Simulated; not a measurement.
# Si2As: what a guessed cell relaxes into, part 2 of 4

The task: take a trial cell of Si2As to zero force and stress, then test the end with a random kick.

DFT PBE, scalar-relativistic, plane waves, PAW. Earlier steps stand in the parts before.

## 4. Full relaxation

The end of the coarse run is made exact in the group found at a tolerance of 0.06 Å and reduced to its primitive cell.

input.yaml

```yaml
crystal:
  lattice:
    - [3.2771756499, 0.0, 0.0]
    - [0.0, 3.2771756499, 0.0]
    - [0.0, 0.0, 9.6037232442]
  atoms:
    - { symbol: Si, position: [0.5, 0.0, 0.7794565571] }
    - { symbol: Si, position: [0.0, 0.5, 0.2205434429] }
    - { symbol: Si, position: [0.5, 0.0, 0.073127924] }
    - { symbol: Si, position: [0.0, 0.5, 0.926872076] }
    - { symbol: As, position: [0.5, 0.0, 0.3540806112] }
    - { symbol: As, position: [0.0, 0.5, 0.6459193888] }
basis:
  ecutwfc: 420
kpoints:
  mp_grid: { grid: [12, 12, 4] }
hamiltonian:
  xc: pbe
scf:
  occupations: { method: gaussian, width: 0.1 }
output:
  forces: true
  stress: true
  eigenvalues: true
relax:
  adjacent_minimum: "off"
  f_tol: 0.01
  max_steps: 80
  cell: { stress_tol: 0.05 }
```

Launch:

```
$ dft run input.yaml --threads 1 --pin off --max-ram 2560MiB --backend cpu --events-out ev --progress --plain --runs-dir out
```

Output:

```text
Warning: RAYON_NUM_THREADS=1 ignored (pool sized by the plan → 1); use --threads N
Engine: dft, x86_64-unknown-linux-gnu
Pseudopotentials: kind: paw
Pseudopotential: Si, paw, valence charge 4, recommended cutoff 420 eV (normal), Si.paw
Pseudopotential: As, paw, valence charge 15, recommended cutoff 420 eV (normal), As.paw
Functional definition: PBE
  parameter kappa = 0.804
  parameter beta = 0.06672455060314922
  exchange = pbe_x(kappa = kappa, mu = beta*pi^2/3)
  correlation = pbe_c(beta = beta)
Crystal: 6 atoms, lattice volume = 103.143 Å³
Basis set: ecut = 420 eV, 2033 PW (Γ), exchange–correlation on 48×48×144 points (8 copies of the dense FFT grid, shifted against one another)
Bands: 29, of which v1, the nominal top of the filled ones, is band 23 counted from 1 (22 counted from 0)
Symmetry: 16 space group operations
Space group: P4/nmm (ITA 129), of the structure as read, at distance tolerance 4.7e-5 Å
k-points: 84 of 576
Non-local potential: Si, projectors of the file, l = 0: 2, l = 1: 2, l = 2: 2
Non-local potential: As, projectors of the file, l = 0: 2, l = 1: 2, l = 2: 3, l = 3: 1
PAW form: soft (Blöchl's): semilocal exchange-correlation on the pseudo side does not see the compensation charge
PAW one-centre angular grid: Si, 110 points (default); XC on 64 Gauss nodes
PAW one-centre angular grid: As, 590 points (default); XC on 64 Gauss nodes
Initial density: superposition of atomic densities (neutral atoms: chi_scale 0, normalization atom), corrected by the library's trained network
Initial wavefunctions: pseudopotential atomic-orbital guess
Functional: x = pbe(κ = 0.804, μ = 0.2195149727645171), c = pbe(β = 0.06672455060314922)
SCF iter   1: F=—  HF=-12252.745632 eV  |F-HF|=—  |Δ(HF+E_count)|=         —  Δρ=2.77e-3  dr2=1.91e-2  ethr=1.77e-3  ⟨swp⟩=5.7  Hψ=10843  notcnv=0
preconditioner: auto → Kerker (q_TF=auto, 2.385 Å⁻¹)  [metal: Δε(μ)=0.010 eV  Ē_g=7.941 eV  σ=0.100 eV  W_gap=0.06  n_scr=26 (ndim 8)  ℏωp=18.6 eV  f_vac=0.000  D(μ)=2.69/eV (n_scr^D=18)]
SCF iter   2: F=—  HF=-12252.745077 eV  |F-HF|=—  |Δ(HF+E_count)|=   5.55e-4  Δρ=1.74e-3  dr2=1.06e-2  ethr=4.16e-5  ⟨swp⟩=1.1  Hψ=3115  notcnv=0
SCF iter   3: F=—  HF=-12252.745182 eV  |F-HF|=—  |Δ(HF+E_count)|=   1.05e-4  Δρ=4.74e-4  dr2=5.84e-4  ethr=2.31e-5  ⟨swp⟩=2.0  Hψ=2668  notcnv=0
SCF iter   4: F=—  HF=-12252.744919 eV  |F-HF|=—  |Δ(HF+E_count)|=   2.63e-4  Δρ=2.21e-4  dr2=1.39e-4  ethr=1.27e-6  ⟨swp⟩=2.0  Hψ=4252  notcnv=0
SCF iter   5: F=—  HF=-12252.744916 eV  |F-HF|=—  |Δ(HF+E_count)|=   3.17e-6  Δρ=9.81e-5  dr2=6.75e-5  ethr=3.03e-7  ⟨swp⟩=1.0  Hψ=2324  notcnv=0
SCF iter   6: F=—  HF=-12252.744947 eV  |F-HF|=—  |Δ(HF+E_count)|=   3.12e-5  Δρ=3.11e-5  dr2=7.34e-6  ethr=1.47e-7  ⟨swp⟩=2.0  Hψ=2610  notcnv=0
SCF iter   7: F=—  HF=-12252.744946 eV  |F-HF|=—  |Δ(HF+E_count)|=   7.70e-7  Δρ=7.64e-6  dr2=3.70e-7  ethr=1.60e-8  ⟨swp⟩=2.0  Hψ=2670  notcnv=0
SCF iter   8: F=-12252.744946 eV  HF=-12252.744946 eV  |F-HF|=3.40e-9  |Δ(HF+E_count)|=   3.57e-8  Δρ=1.09e-6  dr2=3.23e-9  ethr=2.17e-10  ⟨swp⟩=7.1  Hψ=9740  notcnv=0
SCF 1 converged in 8 iterations: F = -12252.744946 eV  dr2 = 3.23e-9
relax step   1: F+E_penalty+E_count = -12252.74494629 eV  Δ(F+E_penalty+E_count) = +0.000e0 eV  max|allowed force component| = 1.728e-1 eV/Å  Δτ_max = 0.0000 Å  P = -0.017 GPa  Ω = 103.143 Å³  (8 SCF iters, dr2 threshold 1.00e-7 eV, accepted)
Crystal: 6 atoms, lattice volume = 102.175 Å³
Initial density: handed on by an earlier stage of this run
Initial wavefunctions: those handed on with the density
iter 1 solved again at ethr=1.62e-5 eV; its pass at ethr=3.10e-3 eV (dr2=7.43e-3 eV) is discarded
SCF iter   1: F=—  HF=-12252.757656 eV  |F-HF|=—  |Δ(HF+E_count)|=         —  Δρ=1.98e-3  dr2=7.66e-3  ethr=1.62e-5  ⟨swp⟩=1.6  Hψ=12826  notcnv=0
preconditioner: auto → Kerker (q_TF=auto, 2.389 Å⁻¹)  [metal: Δε(μ)=0.012 eV  Ē_g=7.963 eV  σ=0.100 eV  W_gap=0.07  n_scr=26 (ndim 8)  ℏωp=18.7 eV  f_vac=0.000  D(μ)=2.46/eV (n_scr^D=18)]
SCF iter   2: F=—  HF=-12252.756819 eV  |F-HF|=—  |Δ(HF+E_count)|=   8.37e-4  Δρ=1.15e-3  dr2=2.60e-3  ethr=1.62e-5  ⟨swp⟩=1.0  Hψ=2436  notcnv=0
SCF iter   3: F=—  HF=-12252.756402 eV  |F-HF|=—  |Δ(HF+E_count)|=   4.17e-4  Δρ=1.99e-4  dr2=1.17e-4  ethr=5.66e-6  ⟨swp⟩=2.1  Hψ=3201  notcnv=0
SCF iter   4: F=—  HF=-12252.756401 eV  |F-HF|=—  |Δ(HF+E_count)|=   8.09e-7  Δρ=1.09e-4  dr2=2.37e-5  ethr=2.54e-7  ⟨swp⟩=2.1  Hψ=4008  notcnv=0
SCF iter   5: F=—  HF=-12252.756397 eV  |F-HF|=—  |Δ(HF+E_count)|=   3.53e-6  Δρ=3.92e-5  dr2=7.37e-6  ethr=5.16e-8  ⟨swp⟩=2.0  Hψ=4296  notcnv=0
SCF iter   6: F=-12252.756397 eV  HF=-12252.756397 eV  |F-HF|=3.34e-7  |Δ(HF+E_count)|=   2.68e-7  Δρ=9.13e-6  dr2=4.36e-7  ethr=1.30e-9  ⟨swp⟩=3.3  Hψ=9110  notcnv=0
SCF 2 converged in 6 iterations: F = -12252.756397 eV  dr2 = 4.36e-7
relax step   2: F+E_penalty+E_count = -12252.75639662 eV  Δ(F+E_penalty+E_count) = -1.145e-2 eV  max|allowed force component| = 2.136e-1 eV/Å  Δτ_max = 0.0360 Å  P = +0.265 GPa  Ω = 102.175 Å³  energy of the carried Pulay correction = +1.733e-4 eV  (6 SCF iters, dr2 threshold 6.00e-7 eV, accepted)
Crystal: 6 atoms, lattice volume = 103.281 Å³
Basis set: ecut = 420 eV, 2057 PW (Γ), exchange–correlation on 48×48×144 points (8 copies of the dense FFT grid, shifted against one another)
iter 1 solved again at ethr=2.43e-5 eV; its pass at ethr=3.10e-3 eV (dr2=1.12e-2 eV) is discarded
SCF iter   1: F=—  HF=-12252.768236 eV  |F-HF|=—  |Δ(HF+E_count)|=         —  Δρ=1.72e-3  dr2=1.12e-2  ethr=2.43e-5  ⟨swp⟩=1.5  Hψ=12823  notcnv=0
preconditioner: auto → Kerker (q_TF=auto, 2.384 Å⁻¹)  [metal: Δε(μ)=0.005 eV  Ē_g=7.949 eV  σ=0.100 eV  W_gap=0.03  n_scr=26 (ndim 8)  ℏωp=18.6 eV  f_vac=0.000  D(μ)=2.15/eV (n_scr^D=10)]
SCF iter   2: F=—  HF=-12252.767432 eV  |F-HF|=—  |Δ(HF+E_count)|=   8.05e-4  Δρ=9.51e-4  dr2=2.99e-3  ethr=2.43e-5  ⟨swp⟩=1.0  Hψ=2436  notcnv=0
SCF iter   3: F=—  HF=-12252.767116 eV  |F-HF|=—  |Δ(HF+E_count)|=   3.16e-4  Δρ=1.66e-4  dr2=8.12e-5  ethr=6.49e-6  ⟨swp⟩=2.0  Hψ=2671  notcnv=0
SCF iter   4: F=—  HF=-12252.767105 eV  |F-HF|=—  |Δ(HF+E_count)|=   1.13e-5  Δρ=8.19e-5  dr2=8.05e-6  ethr=1.76e-7  ⟨swp⟩=2.0  Hψ=4336  notcnv=0
SCF iter   5: F=—  HF=-12252.767103 eV  |F-HF|=—  |Δ(HF+E_count)|=   1.51e-6  Δρ=2.55e-5  dr2=1.52e-6  ethr=1.75e-8  ⟨swp⟩=2.1  Hψ=4143  notcnv=0
SCF iter   6: F=-12252.767103 eV  HF=-12252.767103 eV  |F-HF|=1.48e-7  |Δ(HF+E_count)|=   2.75e-8  Δρ=6.20e-6  dr2=2.16e-7  ethr=1.30e-9  ⟨swp⟩=5.7  Hψ=10051  notcnv=0
SCF 3 converged in 6 iterations: F = -12252.767103 eV  dr2 = 2.16e-7
relax step   3: F+E_penalty+E_count = -12252.76710317 eV  Δ(F+E_penalty+E_count) = -1.071e-2 eV  max|allowed force component| = 2.466e-1 eV/Å  Δτ_max = 0.0293 Å  P = +0.131 GPa  Ω = 103.281 Å³  energy of the carried Pulay correction = -2.467e-5 eV  (6 SCF iters, dr2 threshold 6.00e-7 eV, accepted)
[... from here on, the SCF cycles and remarks between the steps are left out ...]
relax step   4: F+E_penalty+E_count = -12252.79217901 eV  Δ(F+E_penalty+E_count) = -2.508e-2 eV  max|allowed force component| = 1.480e-1 eV/Å  Δτ_max = 0.1189 Å  P = -0.259 GPa  Ω = 108.446 Å³  energy of the carried Pulay correction = -9.212e-4 eV  (8 SCF iters, dr2 threshold 6.00e-7 eV, accepted)
relax step   5: F+E_penalty+E_count = -12252.80518105 eV  Δ(F+E_penalty+E_count) = -1.300e-2 eV  max|allowed force component| = 1.326e-1 eV/Å  Δτ_max = 0.0176 Å  P = -0.378 GPa  Ω = 109.440 Å³  energy of the carried Pulay correction = -1.089e-3 eV  (7 SCF iters, dr2 threshold 6.00e-7 eV, accepted)
relax step   6: F+E_penalty+E_count = -12252.81218166 eV  Δ(F+E_penalty+E_count) = -7.001e-3 eV  max|allowed force component| = 2.316e-1 eV/Å  Δτ_max = 0.0649 Å  P = +0.267 GPa  Ω = 111.238 Å³  energy of the carried Pulay correction = -1.388e-3 eV  (7 SCF iters, dr2 threshold 6.00e-7 eV, accepted)
relax step   7: F+E_penalty+E_count = -12252.82028565 eV  Δ(F+E_penalty+E_count) = -8.104e-3 eV  max|allowed force component| = 7.153e-2 eV/Å  Δτ_max = 0.0536 Å  P = -0.191 GPa  Ω = 109.914 Å³  energy of the carried Pulay correction = -1.168e-3 eV  (6 SCF iters, dr2 threshold 6.00e-7 eV, accepted)
relax step   8: F+E_penalty+E_count = -12252.82260617 eV  Δ(F+E_penalty+E_count) = -2.321e-3 eV  max|allowed force component| = 6.354e-2 eV/Å  Δτ_max = 0.0646 Å  P = -0.113 GPa  Ω = 109.612 Å³  energy of the carried Pulay correction = -1.117e-3 eV  (6 SCF iters, dr2 threshold 3.20e-7 eV, accepted)
relax step   9: F+E_penalty+E_count = -12252.82193659 eV  Δ(F+E_penalty+E_count) = +6.696e-4 eV  max|allowed force component| = 3.466e-2 eV/Å  Δτ_max = 0.0305 Å  P = +0.492 GPa  Ω = 108.573 Å³  energy of the carried Pulay correction = -9.427e-4 eV  (7 SCF iters, dr2 threshold 2.83e-7 eV, rejected (line search))
relax step  10: F+E_penalty+E_count = -12252.82407766 eV  Δ(F+E_penalty+E_count) = -1.471e-3 eV  max|allowed force component| = 6.439e-3 eV/Å  Δτ_max = 0.0153 Å  P = -0.023 GPa  Ω = 109.119 Å³  energy of the carried Pulay correction = -1.035e-3 eV  (9 SCF iters, accepted)
relax step  11: F+E_penalty+E_count = -12252.82411432 eV  Δ(F+E_penalty+E_count) = -3.666e-5 eV  max|allowed force component| = 1.358e-2 eV/Å  Δτ_max = 0.0059 Å  P = -0.026 GPa  Ω = 109.237 Å³  energy of the carried Pulay correction = -1.055e-3 eV  (6 SCF iters, dr2 threshold 1.01e-8 eV, accepted)
relax step  12: F+E_penalty+E_count = -12252.82414528 eV  Δ(F+E_penalty+E_count) = -3.096e-5 eV  max|allowed force component| = 2.151e-3 eV/Å  Δτ_max = 0.0039 Å  P = -0.009 GPa  Ω = 109.294 Å³  energy of the carried Pulay correction = -1.064e-3 eV  (5 SCF iters, dr2 threshold 2.46e-8 eV, accepted)
Initial wavefunctions: pseudopotential atomic-orbital guess (no wavefunctions were taken with the density)
iter 1 solved again at ethr=5.04e-7 eV; its pass at ethr=3.10e-3 eV (dr2=2.32e-4 eV) is discarded
SCF iter   1: F=—  HF=-12252.825562 eV  |F-HF|=—  |Δ(HF+E_count)|=         —  Δρ=6.36e-5  dr2=4.37e-7  ethr=5.04e-7  ⟨swp⟩=2.9  Hψ=16387  notcnv=0
preconditioner: auto → Kerker (q_TF=auto, 2.362 Å⁻¹)  [metal: Δε(μ)=0.041 eV  Ē_g=7.896 eV  σ=0.100 eV  W_gap=0.23  n_scr=26 (ndim 8)  ℏωp=18.1 eV  f_vac=0.000  D(μ)=2.42/eV (n_scr^D=10)]
SCF iter   2: F=—  HF=-12252.825601 eV  |F-HF|=—  |Δ(HF+E_count)|=   3.94e-5  Δρ=3.49e-5  dr2=2.01e-7  ethr=9.49e-10  ⟨swp⟩=2.3  Hψ=4428  notcnv=0
SCF iter   3: F=—  HF=-12252.825604 eV  |F-HF|=—  |Δ(HF+E_count)|=   3.39e-6  Δρ=1.18e-5  dr2=2.31e-8  ethr=4.37e-10  ⟨swp⟩=2.0  Hψ=3499  notcnv=0
SCF iter   4: F=—  HF=-12252.825605 eV  |F-HF|=—  |Δ(HF+E_count)|=   3.42e-7  Δρ=1.14e-6  dr2=8.18e-10  ethr=5.02e-11  ⟨swp⟩=2.0  Hψ=4301  notcnv=0
SCF iter   5: F=—  HF=-12252.825605 eV  |F-HF|=—  |Δ(HF+E_count)|=   1.35e-9  Δρ=1.87e-7  dr2=1.75e-10  ethr=1.78e-12  ⟨swp⟩=2.1  Hψ=4230  notcnv=0
SCF iter   6: F=-12252.825605 eV  HF=-12252.825605 eV  |F-HF|=3.27e-11  |Δ(HF+E_count)|=  1.09e-11  Δρ=7.64e-8  dr2=5.03e-11  ethr=1.00e-12  ⟨swp⟩=4.5  Hψ=8272  notcnv=0
SCF 13 converged in 6 iterations: F = -12252.825605 eV  dr2 = 5.03e-11
relax step  13: F+E_penalty+E_count = -12252.82560479 eV  Δ(F+E_penalty+E_count) = -1.460e-3 eV  max|allowed force component| = 2.370e-3 eV/Å  Δτ_max = 0.0000 Å  P = +0.006 GPa  Ω = 109.294 Å³  stress off target by 1.17e-2 GPa  SCF on the basis re-selected at this cell (its energy is not comparable with the rows above)  (6 SCF iters)
basis re-selected at this cell: Δ(F+E_penalty+E_count) = -1.460e-3 eV, ΔP = +0.015 GPa vs the last step (what re-selecting the basis moved, of the pressure what is left beyond the Pulay correction that the steps carried, after the strain that the cell walked since its last selection, with what the two solves' SCF thresholds leave and, on support functions, any second-order correction that the steps lacked; it is no measure of the basis error at this ecutwfc). This SCF's stress stands 1.17e-2 GPa from its target on what of the cell is left free (relax.cell.stress_tol is 5.00e-2 GPa) and its largest allowed force component is 2.37e-3 eV/Å (relax.f_tol is 1.00e-2 eV/Å): within both
SCF converged after 6 iterations
Free energy (F): -12252.825605 eV
Harris-Foulkes:  -12252.825605 eV  (|F-HF|=3.27e-11)
Internal energy: -12252.813509 eV  (E = F + TS)
E sigma→0 (E₀):  -12252.819557 eV
Entropy (-TS):   -0.012096 eV (-2.016 meV/atom)
Fermi energy:    9.353982 eV
--- Per-component energies (eV) ---
  E_band       = -433.066229
  E_kinetic    = 365.424356
  E_local      = -4604.889039  (includes V_loc(G=0)·N_el)
  E_nonlocal   = -1239.691713
  E_hartree    = 2467.338558
  E_xc         = -380.820343
  E_vxc        = -347.415540  (∫ρ·V_xc dr)
  E_paw        = -5717.446296  (= ΣΔE_a)
  E_vpaw       = 458.828697  (= ΣTr[D̂ρ^β])
  E_aug_tail   = 0.000046  (compensation charges beyond the density's cutoff)
  E_ewald      = -3142.729078
  E_smearing   = -0.012096  (= −TS)
  E_closure    = -0.000000  (closes the sum)
  Σ components = -12252.825605   (vs F -12252.825605, Δ=0.00e0)
--- Forces (eV/Å), atoms counted from 1 ---
  atom   1  Si     0.00000000     0.00000000     0.00001612
  atom   2  Si     0.00000000     0.00000000    -0.00001612
  atom   3  Si     0.00000000     0.00000000     0.00043374
  atom   4  Si     0.00000000     0.00000000    -0.00043374
  atom   5  As     0.00000000     0.00000000    -0.00237019
  atom   6  As     0.00000000     0.00000000     0.00237019
  max |Σ_I F_I| component: 0.00e0 eV/Å
--- Stress (GPa, compression-positive) ---
        0.003321       0.000000       0.000000
        0.000000       0.003321       0.000000
        0.000000       0.000000       0.011705
  P = ⅓ Tr σ = 0.0061 GPa (0.061 kbar)
--- Band table (eV; the first three rows and the last of 84) ---
  k-point 0: bands = ["-26.4978", "-26.4976", "-26.4872", "-26.4870", "-26.4715", "-26.4714", "-26.4696", "-26.4696", "-26.4688", "-26.4688", "-5.0041", "-4.6441", "-1.6204", "0.5000", "3.3539", "7.5403", "7.6233", "7.6233", "7.9994", "7.9994", "8.7329", "8.9190", "9.6970", "10.8367", "10.8367", "11.7494", "11.8374", "12.4519", "12.4877"]
  k-point 1: bands = ["-26.4978", "-26.4976", "-26.4872", "-26.4870", "-26.4715", "-26.4714", "-26.4696", "-26.4696", "-26.4688", "-26.4688", "-4.9635", "-4.7020", "-1.4938", "0.2309", "3.7874", "6.8355", "7.6509", "7.6509", "7.9580", "7.9580", "8.5359", "9.0490", "10.3945", "10.9350", "10.9350", "11.7624", "11.8893", "12.3302", "12.3302"]
  k-point 2: bands = ["-26.4978", "-26.4976", "-26.4872", "-26.4870", "-26.4715", "-26.4714", "-26.4696", "-26.4696", "-26.4688", "-26.4688", "-4.8887", "-4.7936", "-1.3355", "-0.0437", "4.3412", "6.1063", "7.6879", "7.6879", "7.9076", "7.9076", "8.5134", "9.0402", "10.9863", "11.0536", "11.0536", "11.7763", "11.9028", "12.1580", "12.1580"]
  k-point 83: bands = ["-26.4952", "-26.4952", "-26.4778", "-26.4778", "-26.4733", "-26.4733", "-26.4721", "-26.4721", "-26.4643", "-26.4643", "-0.8439", "-0.8439", "2.8497", "2.8497", "2.9265", "2.9265", "3.2242", "3.2242", "4.1605", "4.1605", "6.4685", "6.4685", "7.2561", "7.2561", "7.6925", "7.6925", "10.2187", "10.2187", "12.4785"]
--- Relaxed structure (12 steps of the walk, 11 accepted, 1 SCFs on fresh bases) ---
  F+E_penalty+E_count = -12252.82560479 eV   max|allowed force component| = 2.370e-3 eV/Å   (the final SCF, on the basis selected at the relaxed cell)
  cell:  # Å, volume = 109.2944 Å³
    - [3.2813633569559717, -7.78064493011623e-35, 0.0]
    - [-5.446451451081361e-34, 3.2813633569559717, 0.0]
    - [0.0, 0.0, 10.15054296113728]
  atoms:
    - { symbol: Si, position: [0.5, 0.0, 0.7840778731926707] }
    - { symbol: Si, position: [-1.9971930847155584e-35, 0.5, 0.21592212680732897] }
    - { symbol: Si, position: [0.5, 0.0, 0.09749586095126472] }
    - { symbol: Si, position: [4.200992350608589e-35, 0.5, 0.9025041390487352] }
    - { symbol: As, position: [0.5, 3.672998776488385e-36, 0.3471349194284967] }
    - { symbol: As, position: [-1.721718176478928e-35, 0.5, 0.6528650805715032] }
```

Wall time 1.8 min (1 thread of Intel Xeon 6975P-C (Granite Rapids), shared host); peak memory 0.55 GiB.

Relaxation path:

| step | energy from step 1 (eV/cell) | largest force component (eV/Å) | pressure (GPa) | volume (Å³) |
| --- | --- | --- | --- | --- |
| 1 | 0.0000 | 0.1728 | -0.02 | 103.14 |
| 2 | -0.0115 | 0.2136 | 0.27 | 102.17 |
| 3 | -0.0222 | 0.2466 | 0.13 | 103.28 |
| 4 | -0.0472 | 0.1480 | -0.26 | 108.45 |
| 5 | -0.0602 | 0.1326 | -0.38 | 109.44 |
| 6 | -0.0672 | 0.2316 | 0.27 | 111.24 |
| 7 | -0.0753 | 0.0715 | -0.19 | 109.91 |
| 8 | -0.0777 | 0.0635 | -0.11 | 109.61 |
| 9 | -0.0770 | 0.0347 | 0.49 | 108.57 |
| 10 | -0.0791 | 0.0064 | -0.02 | 109.12 |
| 11 | -0.0792 | 0.0136 | -0.03 | 109.24 |
| 12 | -0.0792 | 0.0022 | -0.01 | 109.29 |
| 13 | -0.0807 | 0.0024 | 0.01 | 109.29 |

Step 1 is the start. Step 13 repeats the geometry before it on a plane-wave basis chosen anew for that cell, so its energy need not be comparable with the rows above. Step 9 was tried and not accepted.

|  | before | after | change |
| --- | --- | --- | --- |
| a (Å) | 3.277 | 3.281 | +0.1 % |
| b (Å) | 3.277 | 3.281 | +0.1 % |
| c (Å) | 9.604 | 10.151 | +5.7 % |
| volume (Å³/atom) | 17.19 | 18.22 | +6.0 % |
| shortest distance (Å) | 2.649 | 2.534 | -4.3 % |
| space group (0.01 Å) | P4/nmm | P4/nmm | same |

The run keeps the 16 symmetry operations of the start, so it could not have lowered the symmetry.

## 5. Changed: ecutwfc 58.8 Ry, eigensolver.kind davidson

input.yaml

```yaml
crystal:
  lattice:
    - [3.281363357, 0.0, 0.0]
    - [0.0, 3.281363357, 0.0]
    - [0.0, 0.0, 10.1505429611]
  atoms:
    - { symbol: Si, position: [0.5, 0.0, 0.7840778732] }
    - { symbol: Si, position: [0.0, 0.5, 0.2159221268] }
    - { symbol: Si, position: [0.5, 0.0, 0.097495861] }
    - { symbol: Si, position: [0.0, 0.5, 0.902504139] }
    - { symbol: As, position: [0.5, 0.0, 0.3471349194] }
    - { symbol: As, position: [0.0, 0.5, 0.6528650806] }
basis:
  ecutwfc: "58.8 Ry"
kpoints:
  mp_grid: { grid: [12, 12, 4] }
hamiltonian:
  xc: pbe
scf:
  occupations: { method: gaussian, width: 0.1 }
  eigensolver: { kind: davidson }
output:
  forces: true
  eigenvalues: true
  stress: true
```

Launch:

```
$ dft run input.yaml --threads 1 --pin off --max-ram 2560MiB --backend cpu --events-out ev --progress --plain --runs-dir out
```

Output, shortened:

```text
Warning: RAYON_NUM_THREADS=1 ignored (pool sized by the plan → 1); use --threads N
[...]
[... 4 set-up lines as earlier in the session ...]
[...]
Crystal: 6 atoms, lattice volume = 109.294 Å³
[...]
  atom   3  Si    -0.00000000     0.00000000     0.00062076
  atom   4  Si     0.00000000     0.00000000    -0.00062076
  atom   5  As     0.00000000     0.00000000    -0.00256469
  atom   6  As     0.00000000     0.00000000     0.00256469
[...]
--- Stress (GPa, compression-positive) ---
        0.000203       0.000000       0.000000
        0.000000       0.000203       0.000000
        0.000000       0.000000       0.008791
  P = ⅓ Tr σ = 0.0031 GPa (0.031 kbar)
--- Band table (eV; the first three rows and the last of 84) ---
[...]
```

It took 26 s on 1 thread of Intel Xeon 6975P-C (Granite Rapids), shared host; peak memory 0.74 GiB.

```csv
run,ending,energy change,pressure (GPa),gap (eV),force (eV/Å),cycles,time
step 4,converged,0,0.0,0.00,0.00,-,1.8 min
variant,converged,-0.4 meV/atom,0.0,0.00,0.00,8,26 s
```

Changing the cutoff and solver hardly moves the energy: -0.4 meV/atom.

## 6. Kick test: the unmoved cell on a coarse mesh

input.yaml

```yaml
crystal:
  lattice:
    - [3.281363357, 0.0, 0.0]
    - [0.0, 3.281363357, 0.0]
    - [0.0, 0.0, 20.3010859223]
  atoms:
    - { symbol: Si, position: [0.5, 0.0, 0.3920389366] }
    - { symbol: Si, position: [0.5, 0.0, 0.8920389366] }
    - { symbol: Si, position: [1.0, 0.5, 0.1079610634] }
    - { symbol: Si, position: [1.0, 0.5, 0.6079610634] }
    - { symbol: Si, position: [0.5, 0.0, 0.0487479305] }
    - { symbol: Si, position: [0.5, 0.0, 0.5487479305] }
    - { symbol: Si, position: [0.0, 0.5, 0.4512520695] }
    - { symbol: Si, position: [0.0, 0.5, 0.9512520695] }
    - { symbol: As, position: [0.5, 0.0, 0.1735674597] }
    - { symbol: As, position: [0.5, 0.0, 0.6735674597] }
    - { symbol: As, position: [1.0, 0.5, 0.3264325403] }
    - { symbol: As, position: [1.0, 0.5, 0.8264325403] }
basis:
  ecutwfc: 420
kpoints:
  mp_grid: { grid: [6, 6, 1] }
hamiltonian:
  xc: pbe
scf:
  occupations: { method: gaussian, width: 0.2 }
  lower_state_search: "off"
output:
  forces: true
  stress: true
  eigenvalues: true
```

Launch:

```
$ dft run input.yaml --threads 1 --pin off --max-ram 2560MiB --backend cpu --events-out ev --progress --plain --runs-dir out
```

Output, shortened:

```text
[...]
SCF converged after 8 iterations
Free energy (F): -24505.649482 eV
[...]
E sigma→0 (E₀):  -24505.611407 eV
Entropy (-TS):   -0.076149 eV (-6.346 meV/atom)
Fermi energy:    9.293564 eV
[...]
--- Forces (eV/Å), atoms counted from 1 ---
  atom   1  Si     0.00000000     0.00000000     0.03334126
  atom   2  Si     0.00000000     0.00000000     0.03334126
  atom   3  Si     0.00000000    -0.00000000    -0.03334126
[...]
  atom   5  Si     0.00000000     0.00000000    -0.15286106
  atom   6  Si     0.00000000     0.00000000    -0.15286106
  atom   7  Si    -0.00000000     0.00000000     0.15286106
  atom   8  Si    -0.00000000     0.00000000     0.15286106
[...]
--- Stress (GPa, compression-positive) ---
        0.511040       0.000000      -0.000000
        0.000000       0.511040      -0.000000
       -0.000000      -0.000000       0.023493
  P = ⅓ Tr σ = 0.3485 GPa (3.485 kbar)
--- Band table (eV; the first three rows and the last of 10) ---
[...]
```

Wall time 3.8 s (1 thread of Intel Xeon 6975P-C (Granite Rapids), shared host); peak memory 0.51 GiB.

The cell holds 12 atoms, 2 times the relaxed one.

(Continued in part 3 of 4.)
